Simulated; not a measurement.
This script drives the program through its Python package.

`c2h6fnse.py`:
```python
"""Cost of removing each kind of hydrogen from C2H6FNSe, fragments frozen."""

import dft as az
from ase import Atoms


def energy_of(molecule, charge=0, unpaired=0):
    calc = (
        molecule.calculation()
        .basis(gaussian="cc-pVDZ")
        .functional("b3lyp")
    )
    if charge:
        calc = calc.charge(charge)
    if unpaired:
        calc = calc.spin("collinear", total=unpaired)
    report = calc.run(threads=1).report
    if report["published_state_doubts"]:
        print("  doubts:", report["published_state_doubts"])
    return report["free_energy_ev"]

def without(molecule, index):
    rest = az.Crystal.molecule()
    for i, site in enumerate(molecule.cartesian_sites):
        if i != index:
            rest = rest.atom(site.symbol, site.position_ang)
    return rest


def main() -> None:
    atoms = Atoms(["C", "C", "N", "F", "Se", "H", "H", "H", "H", "H", "H"], positions=[
        (-0.9973, 0.1017, 0.5576),
        (0.2637, -0.1615, -0.1728),
        (1.3421, 0.5142, 0.4904),
        (0.5567, -1.5169, -0.1792),
        (0.164, 0.463, -2.0357),
        (-1.2332, 1.2574, 0.555),
        (-0.9774, -0.2186, 1.5972),
        (-1.8511, -0.3416, 0.0236),
        (2.2598, 0.2995, 0.0321),
        (1.4802, 0.1019, 1.4838),
        (-0.9422, -0.556, -2.3314),
    ])
    molecule = az.Crystal.molecule_from_ase(atoms)

    whole = energy_of(molecule, 0)
    hydrogen = energy_of(az.Crystal.molecule().atom("H", (0, 0, 0)), 0, 1)
    print(f"E(molecule) = {whole:.5f} eV, E(H) = {hydrogen:.5f} eV")
    for index in [7, 9, 10]:
        radical = energy_of(without(molecule, index), 0, 1)
        print(f"H{index}: homolysis {23.060548 * (radical + hydrogen - whole):.1f} kcal/mol")


if __name__ == "__main__":
    main()
```

It is started by `python c2h6fnse.py`. How long does it take on 1 thread of AMD EPYC 7B13 (Zen 3), with other jobs on the host, and how much memory does it need?

It took about 41 s, with a peak of 0.45 GiB, for 5 runs of the engine.

`python c2h6fnse.py` gives:
```text
E(molecule) = -71728.42447 eV, E(H) = -13.63992 eV
H7: homolysis 113.0 kcal/mol
H9: homolysis 105.7 kcal/mol
H10: homolysis 80.2 kcal/mol
```

Total energies depend on the basis set; only differences at equal settings carry meaning. The geometry is a force-field or estimated start, not a minimum of this method, and the basis set is short of its limit. All parts are taken at fixed geometry, without zero-point energy. b3lyp holds the VWN-RPA fit, as in Gaussian; the form of ORCA and Turbomole is b3lyp5. The spin-orbit lowering of heavy atoms is left out.
